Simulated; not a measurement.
# GaGeTe: one candidate of a structure search

Where does this trial cell of GaGeTe go when cell and atoms are let free?

Program: an electronic-structure code. Level of theory: DFT PBE, scalar-relativistic, plane waves, PAW. These are calculated values, not measurements.

## (1) The structure to begin with

The structure is orthorhombic, space group Cmmm (No. 65). Conventional cell: a = 4.090 Å, b = 6.197 Å, c = 5.565 Å, α = 90.00°, β = 90.00°, γ = 90.00°. Ga (site symmetry mmm) is surrounded by 2 Ge at 2.04 Å. Ge (site symmetry mmm) is surrounded by 2 Ga at 2.04 Å and 2 Te at 2.78 Å. Te (site symmetry mmm) is surrounded by 2 Ge at 2.78 Å.

Coordinates:

```
CELL_PARAMETERS angstrom
2.04496 -3.09865 0.00000
2.04496 3.09865 0.00000
0.00000 0.00000 5.56480
ATOMIC_POSITIONS crystal
Ga 0.00000 0.00000 0.00000
Ge 0.50000 0.50000 0.00000
Te 0.50000 0.50000 0.50000
```

A structure generator made this guess: random cell by space group and Wyckoff sites (Cmmm, No. 65). The dimensions are guesses.

## (2) Probe: one point on a coarse mesh

input.yaml

```yaml
crystal:
  lattice:
    - [2.04495848, -3.09865305, 0.0]
    - [2.04495848, 3.09865305, 0.0]
    - [0.0, 0.0, 5.56480011]
  atoms:
    - { symbol: Ga, position: [0.0, 0.0, 0.0] }
    - { symbol: Ge, position: [0.5, 0.5, 0.0] }
    - { symbol: Te, position: [0.5, 0.5, 0.5] }
basis:
  ecutwfc: 420
kpoints:
  mp_grid: { grid: [6, 6, 4] }
hamiltonian:
  xc: pbe
scf:
  occupations: { method: gaussian, width: 0.1 }
  lower_state_search: "off"
output:
  forces: true
  stress: true
  eigenvalues: true
```

Run with:

```bash
dft run input.yaml --threads 1 --pin off --max-ram 2560MiB --backend cpu --events-out ev --progress --plain --runs-dir out
```

The log of the run, cut to the lines that bear on the results:

```text
[...]
SCF converged after 7 iterations
Free energy (F): -15054.809677 eV
[...]
E sigma→0 (E₀):  -15054.805176 eV
Entropy (-TS):   -0.009003 eV (-3.001 meV/atom)
Fermi energy:    9.789209 eV
[...]
--- Forces (eV/Å), atoms counted from 1 ---
  atom   1  Ga    -0.00000000     0.00000000     0.00000000
  atom   2  Ge    -0.00000000     0.00000000    -0.00000000
  atom   3  Te     0.00000000     0.00000000    -0.00000000
[...]
--- Stress (GPa, compression-positive) ---
       51.562246      -0.000000      -0.000000
       -0.000000      -2.070832       0.000000
       -0.000000       0.000000       9.908414
  P = ⅓ Tr σ = 19.7999 GPa (197.999 kbar)
--- Band table (eV; the first three rows and the last of 39) ---
  k-point 0: bands = ["-27.0536", "-27.0230", "-27.0211", "-26.9746", "-26.9712", "-15.7312", "-15.5145", "-15.5037", "-15.4414", "-15.4220", "-6.7057", "-6.3171", "-6.3093", "-6.2096", "-6.1823", "-3.3550", "-0.0201", "3.6831", "6.5813", "10.1290", "10.7052", "10.8052", "12.8524", [...]
[...]
```

Run time: 4.1 s. Hardware: 1 thread of Intel Xeon Platinum 8259CL at 2.50GHz (Skylake/Cascade Lake), shared host; peak memory 0.42 GiB.

Read-out: pressure 19.8 GPa, largest force 0.00 eV/Å, gap on this mesh none (metal). A cheap, loose relaxation comes first.

## (3) Rough relaxation on the coarse mesh

Edit input.yaml of step 2 so:

```diff
@@ -22 +22,6 @@
   eigenvalues: true
+relax:
+  adjacent_minimum: "off"
+  f_tol: 0.04
+  max_steps: 70
+  cell: { stress_tol: 0.4 }
```

Run with:

```bash
dft run input.yaml --threads 1 --pin off --max-ram 2560MiB --backend cpu --events-out ev --progress --plain --runs-dir out
```

The log of the run:

```text
Warning: RAYON_NUM_THREADS=1 ignored (pool sized by the plan → 1); use --threads N
Engine: dft, x86_64-unknown-linux-gnu
Pseudopotentials: kind: paw
Pseudopotential: Ga, paw, valence charge 13, recommended cutoff 420 eV (normal), Ga.paw
Pseudopotential: Ge, paw, valence charge 14, recommended cutoff 420 eV (normal), Ge.paw
Pseudopotential: Te, paw, valence charge 16, recommended cutoff 420 eV (normal), Te.paw
Functional definition: PBE
  parameter kappa = 0.804
  parameter beta = 0.06672455060314922
  exchange = pbe_x(kappa = kappa, mu = beta*pi^2/3)
  correlation = pbe_c(beta = beta)
Crystal: 3 atoms, lattice volume = 70.524 Å³
Basis set: ecut = 420 eV, 1395 PW (Γ), exchange–correlation on 50×50×80 points (8 copies of the dense FFT grid, shifted against one another)
Bands: 26, of which v1, the nominal top of the filled ones, is band 22 counted from 1 (21 counted from 0)
Symmetry: 8 space group operations
Space group: Cmmm (ITA 65), of the structure as read, at distance tolerance 4.1e-5 Å
k-points: 39 of 144
Non-local potential: Ga, projectors of the file, l = 0: 2, l = 1: 2, l = 2: 3, l = 3: 1
Non-local potential: Ge, projectors of the file, l = 0: 2, l = 1: 2, l = 2: 3, l = 3: 1
Non-local potential: Te, projectors of the file, l = 0: 2, l = 1: 2, l = 2: 2, l = 3: 2
PAW form: soft (Blöchl's): semilocal exchange-correlation on the pseudo side does not see the compensation charge
PAW one-centre angular grid: Ga, 590 points (default); XC on 64 Gauss nodes
PAW one-centre angular grid: Ge, 590 points (default); XC on 64 Gauss nodes
PAW one-centre angular grid: Te, 590 points (default); XC on 64 Gauss nodes
Initial density: superposition of atomic densities (neutral atoms: chi_scale 0, normalization atom), corrected by the library's trained network
Initial wavefunctions: pseudopotential atomic-orbital guess
Functional: x = pbe(κ = 0.804, μ = 0.2195149727645171), c = pbe(β = 0.06672455060314922)
SCF iter   1: F=—  HF=-15054.823838 eV  |F-HF|=—  |Δ(HF+E_count)|=         —  Δρ=5.42e-3  dr2=6.24e-2  ethr=1.77e-3  ⟨swp⟩=6.1  Hψ=4812  notcnv=0
preconditioner: auto → Resta (q_TF=auto, 2.512 Å⁻¹)  ε∞=3.0  [insulator: Δε(μ)=0.137 eV  Ē_g=17.853 eV  σ=0.100 eV  W_gap=0.53  n_scr=22 (ndim 8)  ℏωp=25.4 eV  f_vac=0.000  D(μ)=1.76/eV (n_scr^D=8)  ε∞_Penn≈3.0]
SCF iter   2: F=—  HF=-15054.812605 eV  |F-HF|=—  |Δ(HF+E_count)|=   1.12e-2  Δρ=2.77e-3  dr2=1.36e-2  ethr=1.45e-4  ⟨swp⟩=1.1  Hψ=1328  notcnv=0
SCF iter   3: F=—  HF=-15054.809714 eV  |F-HF|=—  |Δ(HF+E_count)|=   2.89e-3  Δρ=5.00e-4  dr2=1.40e-4  ethr=3.15e-5  ⟨swp⟩=2.0  Hψ=1141  notcnv=0
SCF iter   4: F=—  HF=-15054.809688 eV  |F-HF|=—  |Δ(HF+E_count)|=   2.58e-5  Δρ=1.87e-4  dr2=1.81e-5  ethr=3.27e-7  ⟨swp⟩=2.0  Hψ=1846  notcnv=0
SCF iter   5: F=—  HF=-15054.809681 eV  |F-HF|=—  |Δ(HF+E_count)|=   7.37e-6  Δρ=1.03e-4  dr2=4.63e-6  ethr=4.20e-8  ⟨swp⟩=2.0  Hψ=1762  notcnv=0
SCF iter   6: F=—  HF=-15054.809677 eV  |F-HF|=—  |Δ(HF+E_count)|=   3.31e-6  Δρ=2.18e-5  dr2=3.02e-7  ethr=1.08e-8  ⟨swp⟩=2.0  Hψ=1647  notcnv=0
SCF iter   7: F=-15054.809677 eV  HF=-15054.809677 eV  |F-HF|=3.41e-8  |Δ(HF+E_count)|=   1.22e-7  Δρ=7.04e-6  dr2=2.61e-8  ethr=2.33e-10  ⟨swp⟩=7.4  Hψ=4715  notcnv=0
SCF 1 converged in 7 iterations: F = -15054.809677 eV  dr2 = 2.61e-8
relax step   1: F+E_penalty+E_count = -15054.80967743 eV  Δ(F+E_penalty+E_count) = +0.000e0 eV  max|allowed force component| = 5.022e-29 eV/Å  Δτ_max = 0.0000 Å  P = +19.800 GPa  Ω = 70.524 Å³  (7 SCF iters, dr2 threshold 1.00e-7 eV, accepted)
Crystal: 3 atoms, lattice volume = 74.590 Å³
Basis set: ecut = 420 eV, 1455 PW (Γ), exchange–correlation on 50×50×80 points (8 copies of the dense FFT grid, shifted against one another)
Initial density: handed on by an earlier stage of this run
Initial wavefunctions: those handed on with the density
iter 1 solved again at ethr=1.81e-4 eV; its pass at ethr=3.10e-3 eV (dr2=7.79e-2 eV) is discarded
SCF iter   1: F=—  HF=-15055.736717 eV  |F-HF|=—  |Δ(HF+E_count)|=         —  Δρ=6.35e-3  dr2=7.91e-2  ethr=1.81e-4  ⟨swp⟩=1.0  Hψ=5768  notcnv=0
preconditioner: auto → Kerker (q_TF=auto, 2.489 Å⁻¹)  [metal: Δε(μ)=0.077 eV  Ē_g=12.932 eV  σ=0.100 eV  W_gap=0.38  n_scr=22 (ndim 8)  ℏωp=20.6 eV  f_vac=0.000  D(μ)=2.22/eV (n_scr^D=22)]
SCF iter   2: F=—  HF=-15055.725605 eV  |F-HF|=—  |Δ(HF+E_count)|=   1.11e-2  Δρ=3.65e-3  dr2=2.50e-2  ethr=1.81e-4  ⟨swp⟩=1.0  Hψ=1014  notcnv=0
SCF iter   3: F=—  HF=-15055.720273 eV  |F-HF|=—  |Δ(HF+E_count)|=   5.33e-3  Δρ=9.44e-4  dr2=7.92e-4  ethr=5.82e-5  ⟨swp⟩=2.1  Hψ=1187  notcnv=0
SCF iter   4: F=—  HF=-15055.720061 eV  |F-HF|=—  |Δ(HF+E_count)|=   2.13e-4  Δρ=5.53e-4  dr2=2.83e-4  ethr=1.84e-6  ⟨swp⟩=2.0  Hψ=1655  notcnv=0
SCF iter   5: F=—  HF=-15055.719989 eV  |F-HF|=—  |Δ(HF+E_count)|=   7.15e-5  Δρ=2.52e-4  dr2=7.93e-5  ethr=6.59e-7  ⟨swp⟩=2.7  Hψ=1819  notcnv=0
SCF iter   6: F=—  HF=-15055.719979 eV  |F-HF|=—  |Δ(HF+E_count)|=   1.06e-5  Δρ=1.04e-4  dr2=2.38e-5  ethr=1.84e-7  ⟨swp⟩=2.0  Hψ=1650  notcnv=0
SCF iter   7: F=—  HF=-15055.719978 eV  |F-HF|=—  |Δ(HF+E_count)|=   7.73e-7  Δρ=5.43e-5  dr2=2.81e-6  ethr=5.54e-8  ⟨swp⟩=2.0  Hψ=1463  notcnv=0
SCF iter   8: F=—  HF=-15055.719979 eV  |F-HF|=—  |Δ(HF+E_count)|=   6.94e-7  Δρ=1.85e-5  dr2=3.86e-7  ethr=6.55e-9  ⟨swp⟩=2.0  Hψ=1618  notcnv=0
SCF iter   9: F=-15055.719979 eV  HF=-15055.719979 eV  |F-HF|=2.98e-8  |Δ(HF+E_count)|=   5.82e-8  Δρ=5.42e-6  dr2=6.13e-8  ethr=6.98e-10  ⟨swp⟩=5.1  Hψ=3826  notcnv=0
the search or the solves at the SCF's close seem to have found levels that the self-consistency loop had missed (the run counts 1). By its estimate they hold under 1e-12 electrons; where the run keeps them, the occupations were computed again with them
SCF 2 converged in 9 iterations: F = -15055.719979 eV  dr2 = 6.13e-8
relax step   2: F+E_penalty+E_count = -15055.71997871 eV  Δ(F+E_penalty+E_count) = -9.103e-1 eV  max|allowed force component| = 3.681e-30 eV/Å  Δτ_max = 0.0000 Å  P = +11.227 GPa  Ω = 74.590 Å³  energy of the carried Pulay correction = -9.285e-4 eV  (9 SCF iters, dr2 threshold 3.00e-7 eV, accepted)
Crystal: 3 atoms, lattice volume = 77.477 Å³
Basis set: ecut = 420 eV, 1527 PW (Γ), exchange–correlation on 50×50×80 points (8 copies of the dense FFT grid, shifted against one another)
iter 1 solved again at ethr=4.65e-5 eV; its pass at ethr=3.10e-3 eV (dr2=2.00e-2 eV) is discarded
SCF iter   1: F=—  HF=-15056.349477 eV  |F-HF|=—  |Δ(HF+E_count)|=         —  Δρ=4.42e-3  dr2=2.00e-2  ethr=4.65e-5  ⟨swp⟩=1.9  Hψ=6432  notcnv=0
preconditioner: auto → Kerker (q_TF=auto, 2.473 Å⁻¹)  [metal: Δε(μ)=0.030 eV  Ē_g=12.703 eV  σ=0.100 eV  W_gap=0.17  n_scr=22 (ndim 8)  ℏωp=20.2 eV  f_vac=0.000  D(μ)=2.20/eV (n_scr^D=18)]
SCF iter   2: F=—  HF=-15056.346289 eV  |F-HF|=—  |Δ(HF+E_count)|=   3.19e-3  Δρ=2.77e-3  dr2=8.09e-3  ethr=4.65e-5  ⟨swp⟩=1.0  Hψ=1017  notcnv=0
SCF iter   3: F=—  HF=-15056.344771 eV  |F-HF|=—  |Δ(HF+E_count)|=   1.52e-3  Δρ=1.12e-3  dr2=9.43e-4  ethr=1.88e-5  ⟨swp⟩=2.0  Hψ=1404  notcnv=0
SCF iter   4: F=—  HF=-15056.343858 eV  |F-HF|=—  |Δ(HF+E_count)|=   9.13e-4  Δρ=3.12e-4  dr2=5.84e-5  ethr=2.19e-6  ⟨swp⟩=3.0  Hψ=1527  notcnv=0
SCF iter   5: F=—  HF=-15056.343887 eV  |F-HF|=—  |Δ(HF+E_count)|=   2.92e-5  Δρ=8.87e-5  dr2=7.77e-6  ethr=1.36e-7  ⟨swp⟩=2.0  Hψ=1579  notcnv=0
SCF iter   6: F=—  HF=-15056.343888 eV  |F-HF|=—  |Δ(HF+E_count)|=   1.03e-6  Δρ=3.32e-5  dr2=7.31e-7  ethr=1.81e-8  ⟨swp⟩=2.0  Hψ=1697  notcnv=0
SCF iter   7: F=—  HF=-15056.343889 eV  |F-HF|=—  |Δ(HF+E_count)|=   7.03e-7  Δρ=1.96e-5  dr2=2.58e-7  ethr=6.98e-10  ⟨swp⟩=7.1  Hψ=5359  notcnv=0
SCF iter   8: F=-15056.343889 eV  HF=-15056.343889 eV  |F-HF|=8.85e-9  |Δ(HF+E_count)|=   6.28e-8  Δρ=5.01e-6  dr2=2.25e-8  ethr=5.99e-10  ⟨swp⟩=5.8  Hψ=4445  notcnv=0
SCF 3 converged in 8 iterations: F = -15056.343889 eV  dr2 = 2.25e-8
relax step   3: F+E_penalty+E_count = -15056.34388855 eV  Δ(F+E_penalty+E_count) = -6.239e-1 eV  max|allowed force component| = 1.052e-30 eV/Å  Δτ_max = 0.0000 Å  P = +6.471 GPa  Ω = 77.477 Å³  energy of the carried Pulay correction = -1.535e-3 eV  (8 SCF iters, dr2 threshold 3.00e-7 eV, accepted)
[... from here on, the SCF cycles and remarks between the steps are left out ...]
relax step   4: F+E_penalty+E_count = -15056.76810884 eV  Δ(F+E_penalty+E_count) = -4.242e-1 eV  max|allowed force component| = 7.330e-30 eV/Å  Δτ_max = 0.0000 Å  P = +3.021 GPa  Ω = 79.244 Å³  energy of the carried Pulay correction = -1.855e-3 eV  (8 SCF iters, dr2 threshold 3.00e-7 eV, accepted)
relax step   5: F+E_penalty+E_count = -15057.03907297 eV  Δ(F+E_penalty+E_count) = -2.710e-1 eV  max|allowed force component| = 4.273e-30 eV/Å  Δτ_max = 0.0000 Å  P = +1.102 GPa  Ω = 78.941 Å³  energy of the carried Pulay correction = -1.710e-3 eV  (8 SCF iters, dr2 threshold 3.00e-7 eV, accepted)
relax step   6: F+E_penalty+E_count = -15057.14448559 eV  Δ(F+E_penalty+E_count) = -1.054e-1 eV  max|allowed force component| = 1.052e-30 eV/Å  Δτ_max = 0.0000 Å  P = +0.625 GPa  Ω = 77.022 Å³  energy of the carried Pulay correction = -1.226e-3 eV  (8 SCF iters, dr2 threshold 3.00e-7 eV, accepted)
relax step   7: F+E_penalty+E_count = -15057.15225910 eV  Δ(F+E_penalty+E_count) = -7.774e-3 eV  max|allowed force component| = 5.243e-30 eV/Å  Δτ_max = 0.0000 Å  P = +0.530 GPa  Ω = 76.862 Å³  energy of the carried Pulay correction = -1.191e-3 eV  (5 SCF iters, dr2 threshold 3.00e-7 eV, accepted)
relax step   8: F+E_penalty+E_count = -15057.15142946 eV  Δ(F+E_penalty+E_count) = +8.296e-4 eV  max|allowed force component| = 4.273e-30 eV/Å  Δτ_max = 0.0000 Å  P = -0.120 GPa  Ω = 77.602 Å³  energy of the carried Pulay correction = -1.378e-3 eV  (5 SCF iters, dr2 threshold 3.00e-7 eV, rejected (line search))
relax step   9: F+E_penalty+E_count = -15057.15635357 eV  Δ(F+E_penalty+E_count) = -4.094e-3 eV  max|allowed force component| = 2.524e-29 eV/Å  Δτ_max = 0.0000 Å  P = -0.024 GPa  Ω = 77.618 Å³  energy of the carried Pulay correction = -1.373e-3 eV  (7 SCF iters, accepted)
relax step  10: F+E_penalty+E_count = -15057.23686083 eV  Δ(F+E_penalty+E_count) = -8.051e-2 eV  max|allowed force component| = 3.471e-29 eV/Å  Δτ_max = 0.0000 Å  P = +1.432 GPa  Ω = 77.618 Å³  stress off target by 3.71e0 GPa  SCF on the basis re-selected at this cell (its energy is not comparable with the rows above)  (7 SCF iters)
relax step  11: F+E_penalty+E_count = -15057.25316040 eV  Δ(F+E_penalty+E_count) = -1.630e-2 eV  max|allowed force component| = 1.275e-29 eV/Å  Δτ_max = 0.0000 Å  P = +0.680 GPa  Ω = 78.804 Å³  energy of the carried Pulay correction = -2.250e-4 eV  (5 SCF iters, dr2 threshold 3.00e-7 eV, accepted)
relax step  12: F+E_penalty+E_count = -15057.27158557 eV  Δ(F+E_penalty+E_count) = -1.843e-2 eV  max|allowed force component| = 4.273e-30 eV/Å  Δτ_max = 0.0000 Å  P = +0.066 GPa  Ω = 79.924 Å³  energy of the carried Pulay correction = -4.499e-4 eV  (6 SCF iters, dr2 threshold 3.00e-7 eV, accepted)
relax step  13: F+E_penalty+E_count = -15057.27616944 eV  Δ(F+E_penalty+E_count) = -4.584e-3 eV  max|allowed force component| = 6.344e-30 eV/Å  Δτ_max = 0.0000 Å  P = -0.019 GPa  Ω = 80.092 Å³  energy of the carried Pulay correction = -4.736e-4 eV  (6 SCF iters, dr2 threshold 3.00e-7 eV, accepted)
Basis set: ecut = 420 eV, 1559 PW (Γ), exchange–correlation on 54×54×80 points (8 copies of the dense FFT grid, shifted against one another)
iter 1 solved again at ethr=2.09e-7 eV; its pass at ethr=3.10e-3 eV (dr2=9.00e-5 eV) is discarded
SCF iter   1: F=—  HF=-15057.270176 eV  |F-HF|=—  |Δ(HF+E_count)|=         —  Δρ=8.77e-4  dr2=1.56e-5  ethr=2.09e-7  ⟨swp⟩=3.3  Hψ=6911  notcnv=0
preconditioner: auto → LDOS  [metal: Δε(μ)=0.030 eV  Ē_g=12.362 eV  σ=0.100 eV  W_gap=0.17  n_scr=20 (ndim 8)  ℏωp=19.9 eV  f_vac=0.017  D(μ)=2.55/eV (n_scr^D=20)  β→1.0]
SCF iter   2: F=—  HF=-15057.276586 eV  |F-HF|=—  |Δ(HF+E_count)|=   6.41e-3  Δρ=2.98e-5  dr2=1.11e-6  ethr=3.63e-8  ⟨swp⟩=2.0  Hψ=1375  notcnv=0
SCF iter   3: F=—  HF=-15057.276590 eV  |F-HF|=—  |Δ(HF+E_count)|=   3.64e-6  Δρ=2.07e-5  dr2=2.86e-7  ethr=2.58e-9  ⟨swp⟩=2.0  Hψ=1468  notcnv=0
SCF iter   4: F=—  HF=-15057.276590 eV  |F-HF|=—  |Δ(HF+E_count)|=   1.58e-7  Δρ=1.16e-5  dr2=1.04e-7  ethr=6.66e-10  ⟨swp⟩=2.0  Hψ=1447  notcnv=0
SCF iter   5: F=—  HF=-15057.276590 eV  |F-HF|=—  |Δ(HF+E_count)|=   6.99e-8  Δρ=4.20e-6  dr2=2.05e-8  ethr=2.42e-10  ⟨swp⟩=2.0  Hψ=1359  notcnv=0
SCF iter   6: F=-15057.276590 eV  HF=-15057.276590 eV  |F-HF|=2.14e-9  |Δ(HF+E_count)|=   1.13e-9  Δρ=1.27e-6  dr2=1.78e-9  ethr=4.47e-12  ⟨swp⟩=3.4  Hψ=4320  notcnv=0
SCF 14 converged in 6 iterations: F = -15057.276590 eV  dr2 = 1.78e-9
relax step  14: F+E_penalty+E_count = -15057.27658959 eV  Δ(F+E_penalty+E_count) = -4.202e-4 eV  max|allowed force component| = 4.273e-30 eV/Å  Δτ_max = 0.0000 Å  P = -0.027 GPa  Ω = 80.092 Å³  stress off target by 1.35e-1 GPa  SCF on the basis re-selected at this cell (its energy is not comparable with the rows above)  (6 SCF iters)
basis re-selected at this cell: Δ(F+E_penalty+E_count) = -4.202e-4 eV, ΔP = -0.008 GPa vs the last step (what re-selecting the basis moved, of the pressure what is left beyond the Pulay correction that the steps carried, after the strain that the cell walked since its last selection, with what the two solves' SCF thresholds leave and, on support functions, any second-order correction that the steps lacked; it is no measure of the basis error at this ecutwfc). The dense FFT grid was sized anew with the basis: this SCF ran on 27×27×40 points, the steps before it on 25×25×40, so part of this shift can come from that change (see relax.cell in the input reference). This SCF's stress stands 1.35e-1 GPa from its target on what of the cell is left free (relax.cell.stress_tol is 4.00e-1 GPa) and its largest allowed force component is 4.27e-30 eV/Å (relax.f_tol is 4.00e-2 eV/Å): within both
SCF converged after 6 iterations
Free energy (F): -15057.276590 eV
Harris-Foulkes:  -15057.276590 eV  (|F-HF|=2.14e-9)
Internal energy: -15057.263840 eV  (E = F + TS)
E sigma→0 (E₀):  -15057.270215 eV
Entropy (-TS):   -0.012750 eV (-4.250 meV/atom)
Fermi energy:    7.966539 eV
--- Per-component energies (eV) ---
  E_band       = -484.602378
  E_kinetic    = 403.953744
  E_local      = -5865.096584  (includes V_loc(G=0)·N_el)
  E_nonlocal   = 527.715180
  E_hartree    = 2883.414853
  E_xc         = -268.034252
  E_vxc        = -225.081708  (∫ρ·V_xc dr)
  E_paw        = -8664.598760  (= ΣΔE_a)
  E_vpaw       = -1092.921481  (= ΣTr[D̂ρ^β])
  E_aug_tail   = -0.000000  (compensation charges beyond the density's cutoff)
  E_ewald      = -4074.618021
  E_smearing   = -0.012750  (= −TS)
  E_closure    = -0.000000  (closes the sum)
  Σ components = -15057.276590   (vs F -15057.276590, Δ=0.00e0)
--- Forces (eV/Å), atoms counted from 1 ---
  atom   1  Ga     0.00000000     0.00000000     0.00000000
  atom   2  Ge    -0.00000000     0.00000000     0.00000000
  atom   3  Te    -0.00000000     0.00000000     0.00000000
  max |Σ_I F_I| component: 1.25e-29 eV/Å
--- Stress (GPa, compression-positive) ---
       -0.120074      -0.000000      -0.000000
       -0.000000       0.134531       0.000000
       -0.000000       0.000000      -0.095668
  P = ⅓ Tr σ = -0.0271 GPa (-0.271 kbar)
--- Band table (eV; the first three rows and the last of 39) ---
  k-point 0: bands = ["-28.8145", "-28.7870", "-28.7868", "-28.7405", "-28.7348", "-16.6620", "-16.6218", "-16.6211", "-16.5916", "-16.5803", "-7.1000", "-7.0080", "-7.0069", "-6.9583", "-6.9515", "-4.2363", "-1.1273", "2.8518", "6.8110", "6.8602", "7.0048", "9.3483", "9.3809", "11.2814", "12.3943", "14.2505"]
  k-point 1: bands = ["-28.8143", "-28.7870", "-28.7868", "-28.7405", "-28.7348", "-16.6623", "-16.6219", "-16.6212", "-16.5916", "-16.5803", "-7.0998", "-7.0080", "-7.0070", "-6.9583", "-6.9515", "-3.9860", "-1.9215", "4.1725", "7.0379", "7.0898", "7.0904", "8.8645", "8.8944", "10.0815", "12.2811", "12.6109"]
  k-point 2: bands = ["-28.8141", "-28.7870", "-28.7868", "-28.7405", "-28.7348", "-16.6625", "-16.6220", "-16.6213", "-16.5916", "-16.5803", "-7.0996", "-7.0081", "-7.0071", "-6.9583", "-6.9515", "-3.4771", "-2.8186", "6.0882", "7.2358", "7.4377", "7.5030", "8.0898", "8.2429", "8.2594", "11.2079", "12.9786"]
  k-point 38: bands = ["-28.8098", "-28.7888", "-28.7887", "-28.7387", "-28.7276", "-16.6553", "-16.6249", "-16.6242", "-16.6000", "-16.5620", "-7.0605", "-7.0401", "-7.0200", "-7.0191", "-6.8974", "-2.1864", "0.1893", "3.4976", "4.0955", "4.0991", "5.2888", "5.3105", "8.6356", "9.2495", "9.7802", "15.5442"]
--- Relaxed structure (12 steps of the walk, 11 accepted, 2 SCFs on fresh bases) ---
  F+E_penalty+E_count = -15057.27658959 eV   max|allowed force component| = 4.273e-30 eV/Å   (the final SCF, on the basis selected at the relaxed cell)
  cell:  # Å, volume = 80.0922 Å³
    - [2.6577935850477092, -2.64521707459249, 8.779914823026377e-33]
    - [2.6577935850477092, 2.64521707459249, -8.589539923801871e-33]
    - [3.7609280410421134e-33, -1.5596703168460545e-32, 5.6960978942279885]
  atoms:
    - { symbol: Ga, position: [2.1048769805321543e-34, 2.1048769805321543e-34, 5.620761769980274e-34] }
    - { symbol: Ge, position: [0.5, 0.5, -6.739334638009904e-34] }
    - { symbol: Te, position: [0.5, 0.5, 0.5] }
```

It took 67 s on 1 thread of Intel Xeon Platinum 8259CL at 2.50GHz (Skylake/Cascade Lake), shared host; peak memory 0.48 GiB.

Relaxation path:

| step | energy from step 1 (eV/cell) | largest force component (eV/Å) | pressure (GPa) | volume (Å³) |
| --- | --- | --- | --- | --- |
| 1 | 0.0000 | 0.0000 | 19.80 | 70.52 |
| 2 | -0.9103 | 0.0000 | 11.23 | 74.59 |
| 3 | -1.5342 | 0.0000 | 6.47 | 77.48 |
| 4 | -1.9584 | 0.0000 | 3.02 | 79.24 |
| 5 | -2.2294 | 0.0000 | 1.10 | 78.94 |
| 6 | -2.3348 | 0.0000 | 0.62 | 77.02 |
| 7 | -2.3426 | 0.0000 | 0.53 | 76.86 |
| 8 | -2.3418 | 0.0000 | -0.12 | 77.60 |
| 9 | -2.3467 | 0.0000 | -0.02 | 77.62 |
| 10 | -2.4272 | 0.0000 | 1.43 | 77.62 |
| 11 | -2.4435 | 0.0000 | 0.68 | 78.80 |
| 12 | -2.4619 | 0.0000 | 0.07 | 79.92 |
| 13 | -2.4665 | 0.0000 | -0.02 | 80.09 |
| 14 | -2.4669 | 0.0000 | -0.03 | 80.09 |

Step 1 is the start. Steps 10, 14 each repeat the geometry before them on a plane-wave basis chosen anew, so the energy can jump there without any move. Step 8 was tried and not accepted.

Lengths and angles in the start's conventional setting:

|  | before | after | change |
| --- | --- | --- | --- |
| a (Å) | 4.090 | 5.316 | +30.0 % |
| b (Å) | 6.197 | 5.290 | -14.6 % |
| c (Å) | 5.565 | 5.696 | +2.4 % |
| volume (Å³/atom) | 23.51 | 26.70 | +13.6 % |
| shortest distance (Å) | 2.045 | 2.645 | +29.4 % |
| space group (0.01 Å) | Cmmm | Cmmm | same |

Forces and stress were held to the start's 8 operations: a distortion of lower symmetry was not tested.

(Part 1 of 2 ends here.)
